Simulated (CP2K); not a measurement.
**GeSiNH7 (SMILES [SiH3][NH][GeH3]) at BLYP-D3(BJ)/DZVP-MOLOPT-SR-GTH (core potential)**

What is the vertical ionisation energy of GeSiNH7 at BLYP-D3(BJ)/DZVP-MOLOPT-SR-GTH (core potential)? 

The results are computed with CP2K 2026.2.

1 further run of the same task is left out (set aside as unsound or not needed).

### Step 1. The molecule

GeSiNH7: 10 atoms, total charge 0, spin state singlet. SMILES: `[SiH3][NH][GeH3]`. The shape is that of a PBE0-D4/def2-TZVP optimisation.

Bond lengths: Si1–N2 1.718 Å, N2–Ge3 1.839 Å, Si1–H4 1.486 Å, Si1–H5 1.489 Å, Si1–H6 1.492 Å, N2–H7 1.009 Å, Ge3–H8 1.534 Å, Ge3–H9 1.543 Å, Ge3–H10 1.538 Å. Some angles: Si1–N2–Ge3 127.5°, Si1–N2–H7 117.0°, Ge3–N2–H7 114.2°, N2–Si1–H4 107.3°, N2–Si1–H5 110.3°, N2–Si1–H6 114.2°, N2–Ge3–H8 106.7°, N2–Ge3–H9 111.7°, N2–Ge3–H10 108.4°, H4–Si1–H5 110.0°.

### Step 2. The energy at BLYP-D3(BJ)/DZVP-MOLOPT-SR-GTH (core potential)

Input file qs.inp:

```
&GLOBAL
   PROJECT_NAME qs
   RUN_TYPE ENERGY
   PRINT_LEVEL MEDIUM
&END GLOBAL

&FORCE_EVAL
   METHOD Quickstep
   &DFT
      BASIS_SET_FILE_NAME BASIS_MOLOPT
      POTENTIAL_FILE_NAME GTH_POTENTIALS
      &QS
         METHOD GPW
         EPS_DEFAULT 1.0E-10
      &END QS
      &MGRID
         CUTOFF 400
         REL_CUTOFF 50
         NGRIDS 4
      &END MGRID
      &POISSON
         PERIODIC NONE
         POISSON_SOLVER MULTIPOLE
      &END POISSON
      &SCF
         SCF_GUESS ATOMIC
         EPS_SCF 1.0E-06
         MAX_SCF 40
         &OT
            MINIMIZER DIIS
            PRECONDITIONER FULL_SINGLE_INVERSE
         &END OT
         &OUTER_SCF
            EPS_SCF 1.0E-06
            MAX_SCF 5
         &END OUTER_SCF
      &END SCF
      &XC
         &XC_FUNCTIONAL BLYP
         &END XC_FUNCTIONAL
         &VDW_POTENTIAL
            POTENTIAL_TYPE PAIR_POTENTIAL
            &PAIR_POTENTIAL
               TYPE DFTD3(BJ)
               PARAMETER_FILE_NAME dftd3.dat
               REFERENCE_FUNCTIONAL BLYP
               R_CUTOFF 15
            &END PAIR_POTENTIAL
         &END VDW_POTENTIAL
      &END XC
      &PRINT
         &MOMENTS
            PERIODIC F
            REFERENCE COM
            MAX_MOMENT 1
         &END MOMENTS
         &MO_CUBES
            NLUMO 3
            NHOMO -1
            WRITE_CUBE F
         &END MO_CUBES
         &HIRSHFELD OFF
         &END HIRSHFELD
      &END PRINT
   &END DFT
   &SUBSYS
      &CELL
         ABC 11.3 10.5 11.8
         PERIODIC NONE
      &END CELL
      &COORD
         Si    -1.146800     0.522200    -0.945600
         N      0.461400     0.319100    -0.375700
         Ge     1.020100    -0.675800     1.066200
         H     -1.923700    -0.668500    -0.512900
         H     -1.160200     0.627200    -2.430500
         H     -1.835500     1.735800    -0.416100
         H      1.159100     0.952900    -0.736500
         H     -0.018900    -1.787400     1.262400
         H      1.119900     0.180400     2.345600
         H      2.407800    -1.257200     0.745900
      &END COORD
      &TOPOLOGY
         &CENTER_COORDINATES
         &END CENTER_COORDINATES
      &END TOPOLOGY
      &KIND Si
         BASIS_SET DZVP-MOLOPT-SR-GTH-q4
         POTENTIAL GTH-BLYP-q4
      &END KIND
      &KIND N
         BASIS_SET DZVP-MOLOPT-SR-GTH-q5
         POTENTIAL GTH-BLYP-q5
      &END KIND
      &KIND Ge
         BASIS_SET DZVP-MOLOPT-SR-GTH-q4
         POTENTIAL GTH-BLYP-q4
      &END KIND
      &KIND H
         BASIS_SET DZVP-MOLOPT-SR-GTH-q1
         POTENTIAL GTH-BLYP-q1
      &END KIND
   &END SUBSYS
&END FORCE_EVAL
```

Started as:

```
$ OMP_NUM_THREADS=1 cp2k.psmp -i qs.inp > qs.out 2>&1
```

Log:

```text
CP2K| version string:                                       CP2K version 2026.2
[...]
 GLOBAL| Method name                                                        CP2K
[...]
 GLOBAL| Run type                                                         ENERGY
[...]
 DFT| Spin restricted Kohn-Sham (RKS) calculation                            RKS
 DFT| Multiplicity                                                             1
[...]
 DFT| Charge                                                                   0
[...]
 FUNCTIONAL| BECKE88:
 FUNCTIONAL| LYP:
[...]
 QS| Method:                                                                 GPW
[...]
 QS| Density cutoff [a.u.]:                                                200.0
[...]
 QS| Relative density cutoff [a.u.]:                                        25.0
[...]
                             - Atoms:                                         10
[...]
                             - Spherical basis functions:                     74
[...]
 Number of electrons:                                                         20
[...]
     1 OT DIIS     0.80E-01    1.1     0.13372331       -19.3314745530 -1.93E+01
[...]
    34 OT DIIS     0.80E-01    1.2     0.00000091       -21.8586038276 -1.77E-10
  *** SCF run converged in    34 steps ***
[...]
  Overlap energy of the core charge distribution:               0.00000203580943
  Self energy of the core charge distribution:                -53.42107872749639
  Core Hamiltonian energy:                                     15.19262463990136
  Hartree energy:                                              23.74885899377941
  Exchange-correlation energy:                                 -7.36321021357658
  Dispersion energy:                                           -0.01580055599777
  Total energy:                                               -21.85860382758054
[...]
                     Mulliken Population Analysis
 #  Atom  Element  Kind  Atomic population                           Net charge
       1     Si       1          4.015976                             -0.015976
       2     N        2          5.508054                             -0.508054
       3     Ge       3          3.833896                              0.166104
       4     H        4          0.971667                              0.028333
       5     H        4          0.967197                              0.032803
       6     H        4          0.967695                              0.032305
       7     H        4          0.889981                              0.110019
       8     H        4          0.947709                              0.052291
       9     H        4          0.949800                              0.050200
      10     H        4          0.948023                              0.051977
 # Total charge                             20.000000                  0.000000
[...]
  Dipole moment [Debye]
    X=  0.1072984E+01 Y=  0.3487285E-01 Z=  0.5326042E+00  Total=      1.1984062
[...]
 HOMO - LUMO gap [eV] :    5.414071
 ENERGY| Total FORCE_EVAL ( QS ) energy [hartree]            -21.858603827580538
[...]
```

It took 43 s on 1 thread of Arm Neoverse V2, shared host; peak memory 1 GiB.

### Step 3. The doublet cation, same level

Input file molecule.inp:

```
&GLOBAL
  PROJECT_NAME molecule
  RUN_TYPE ENERGY
  PRINT_LEVEL MEDIUM
&END

&FORCE_EVAL
  METHOD QS
  &DFT
    BASIS_SET_FILE_NAME BASIS_MOLOPT
    POTENTIAL_FILE_NAME GTH_POTENTIALS
    CHARGE 1
    MULTIPLICITY 2
    SPIN_POLARIZED T
    &QS
      METHOD GPW
      EPS_DEFAULT 1.0E-10
    &END
    &MGRID
      CUTOFF 400
      REL_CUTOFF 50
      NGRIDS 4
    &END
    &POISSON
      PERIODIC NONE
      POISSON_SOLVER MULTIPOLE
    &END
    &SCF
      SCF_GUESS ATOMIC
      EPS_SCF 1.0E-06
      MAX_SCF 30
      &OT ON
        MINIMIZER DIIS
        PRECONDITIONER FULL_ALL
      &END
      &OUTER_SCF
        EPS_SCF 1.0E-06
        MAX_SCF 10
      &END
    &END
    &XC
      &XC_FUNCTIONAL BLYP
      &END
      &VDW_POTENTIAL
        POTENTIAL_TYPE PAIR_POTENTIAL
        &PAIR_POTENTIAL
          TYPE DFTD3(BJ)
          PARAMETER_FILE_NAME dftd3.dat
          REFERENCE_FUNCTIONAL BLYP
          R_CUTOFF 15
        &END
      &END
    &END
    &PRINT
      &MOMENTS
        PERIODIC F
        REFERENCE COM
        MAX_MOMENT 1
      &END
      &MO_CUBES
        NLUMO 3
        NHOMO -1
        WRITE_CUBE F
      &END
      &HIRSHFELD OFF
      &END
    &END
  &END
  &SUBSYS
    &CELL
      ABC [angstrom] 11.3 10.5 11.8
      PERIODIC NONE
    &END
    &COORD
      Si    -1.146800     0.522200    -0.945600
      N      0.461400     0.319100    -0.375700
      Ge     1.020100    -0.675800     1.066200
      H     -1.923700    -0.668500    -0.512900
      H     -1.160200     0.627200    -2.430500
      H     -1.835500     1.735800    -0.416100
      H      1.159100     0.952900    -0.736500
      H     -0.018900    -1.787400     1.262400
      H      1.119900     0.180400     2.345600
      H      2.407800    -1.257200     0.745900
    &END
    &TOPOLOGY
      &CENTER_COORDINATES
      &END
    &END
    &KIND Si
      BASIS_SET DZVP-MOLOPT-SR-GTH-q4
      POTENTIAL GTH-BLYP-q4
    &END
    &KIND N
      BASIS_SET DZVP-MOLOPT-SR-GTH-q5
      POTENTIAL GTH-BLYP-q5
    &END
    &KIND Ge
      BASIS_SET DZVP-MOLOPT-SR-GTH-q4
      POTENTIAL GTH-BLYP-q4
    &END
    &KIND H
      BASIS_SET DZVP-MOLOPT-SR-GTH-q1
      POTENTIAL GTH-BLYP-q1
    &END
  &END
&END
```

Started as:

```
$ OMP_NUM_THREADS=1 cp2k.psmp molecule.inp > molecule.out
```

Log (excerpt; [...] marks lines left out):

```text
CP2K| version string:                                       CP2K version 2026.2
[...]
 GLOBAL| Method name                                                        CP2K
[...]
 GLOBAL| Run type                                                         ENERGY
[...]
 DFT| Spin unrestricted (spin-polarized) Kohn-Sham calculation               UKS
 DFT| Multiplicity                                                             2
[...]
 DFT| Charge                                                                   1
[...]
 FUNCTIONAL| BECKE88:
 FUNCTIONAL| LYP:
[...]
 QS| Method:                                                                 GPW
[...]
 QS| Density cutoff [a.u.]:                                                200.0
[...]
 QS| Relative density cutoff [a.u.]:                                        25.0
[...]
                             - Atoms:                                         10
[...]
                             - Spherical basis functions:                     74
[...]
 Number of electrons:                                                         10
[...]
     1 OT DIIS     0.15E+00    2.2     0.10705341       -19.0579643181 -1.91E+01
[...]
    10 OT DIIS     0.15E+00    2.4     0.00000085       -21.5397773481 -6.29E-10
  *** SCF run converged in    10 steps ***
[...]
  Overlap energy of the core charge distribution:               0.00000203580943
  Self energy of the core charge distribution:                -53.42107872749639
  Core Hamiltonian energy:                                     14.88242406180770
  Hartree energy:                                              24.05833406905730
  Exchange-correlation energy:                                 -7.04365823132028
  Dispersion energy:                                           -0.01580055599777
  Total energy:                                               -21.53977734814001
[...]
                     Mulliken Population Analysis
 #  Atom  Element  Kind  Atomic population (alpha,beta) Net charge  Spin moment
       1     Si       1         1.891869     1.881048     0.227083     0.010821
       2     N        2         2.967416     2.289357    -0.256773     0.678058
       3     Ge       3         1.797136     1.811539     0.391325    -0.014403
[...]
  Dipole moment [Debye]
    X= -0.5648550E+00 Y=  0.2016428E+01 Z= -0.1546405E+01  Total=      2.6031541
[...]
 HOMO - LUMO gap [eV] :    1.477640
 ENERGY| Total FORCE_EVAL ( QS ) energy [hartree]            -21.539777348140014
[...]
```

Wall time 1.7 min (1 thread of Arm Neoverse V2, shared host); peak memory 1.3 GiB.

### Step 4. Results

At BLYP-D3(BJ)/DZVP-MOLOPT-SR-GTH (core potential):

| quantity | value |
| --- | --- |
| singlet GeSiNH7: total energy | -21.85860 Eh |
| singlet GeSiNH7: dipole moment | 1.20 D |
| singlet GeSiNH7: HOMO energy | -5.58 eV |
| singlet GeSiNH7: LUMO energy | -0.17 eV |
| singlet GeSiNH7: HOMO–LUMO gap | 5.41 eV |
| singlet GeSiNH7: dispersion energy | -41.48 kJ/mol |
| doublet cation: total energy | -21.53978 Eh |
| doublet cation: HOMO energy (highest over α and β) | -12.97 eV |
| doublet cation: LUMO energy (lowest over α and β) | -11.66 eV |
| doublet cation: dispersion energy | -41.48 kJ/mol |
| doublet cation: ⟨S²⟩ | 0.756 |
| vertical ionisation energy (to the doublet cation) | 8.676 eV |

The vertical ionisation energy comes to 8.68 eV (837 kJ/mol). The negative HOMO energy of the first species, 5.58 eV, lies 3.09 eV below that difference.
